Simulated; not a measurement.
C₃H₅B, SMILES B1C=CC1: vertical spin-state energies, run with the DFT code, driven from Python.

`spin_c3h5b.py`
```python
# -*- coding: utf-8 -*-
"""Vertical spin-state energies of C3H5B."""

import dft as az

BASIS_SET = "def2-TZVP"
FUNCTIONAL = "b3lyp"


def main():
    geometry_ang = [
        ("B", (-0.8118, 0.5082, -0.4694)),
        ("C", (0.649, 0.9127, -0.164)),
        ("C", (0.8821, -0.3119, 0.3831)),
        ("C", (-0.3965, -0.7415, 0.1439)),
        ("H", (-1.8089, 1.0506, -0.9849)),
        ("H", (1.2506, 1.8208, -0.3304)),
        ("H", (1.816, -0.773, 0.847)),
        ("H", (-0.4757, -1.5814, -0.5779)),
        ("H", (-1.0161, -0.9309, 1.1355)),
    ]
    c3h5b = az.Crystal.molecule()
    for symbol, xyz in geometry_ang:
        c3h5b = c3h5b.atom(symbol, xyz)

    calc = (
        c3h5b.calculation()
        .basis(gaussian=BASIS_SET)
        .functional(FUNCTIONAL)
    )
    found = {}
    for unpaired in [0, 2]:
        rep = calc.spin("collinear", total=unpaired).run(threads=1, backend="cpu").report
        s = unpaired / 2
        found[unpaired] = rep["free_energy_ev"]
        print(f"2S+1 = {unpaired + 1}: E = {found[unpaired]:.5f} eV, <S^2> = {abs(rep['mean_field']['state']['spin_squared']):.3f} (pure state {s * (s + 1):.2f})")
    lowest = min(found, key=found.get)
    for unpaired, e in found.items():
        print(f"multiplicity {unpaired + 1}: {96.485332 * (e - found[lowest]):.1f} kJ/mol above the lowest")


if __name__ == "__main__":
    main()
```

Which spin state is lowest at this geometry, and how far above lie the others?

In order: multiplicity 1 (+0.00 eV) and multiplicity 3 (+3.10 eV), all at the one geometry.

The output:

```console
$ python spin_c3h5b.py
2S+1 = 1: E = -3867.13326 eV, <S^2> = 0.000 (pure state 0.00)
2S+1 = 3: E = -3864.03522 eV, <S^2> = 2.006 (pure state 2.00)
multiplicity 1: 0.0 kJ/mol above the lowest
multiplicity 3: 298.9 kJ/mol above the lowest
```

Notes:
- Total energies depend on the basis set; only differences at equal settings carry meaning.
- The geometry is a force-field or estimated start, not a minimum of this method, and the basis set is short of its limit. All parts are taken at fixed geometry, without zero-point energy.
- b3lyp holds the VWN-RPA fit, as in Gaussian; the form of ORCA and Turbomole is b3lyp5.
- Wall time of the script: 16 s on 1 thread of Arm Neoverse V1, on a shared host, peak memory 0.36 GiB.
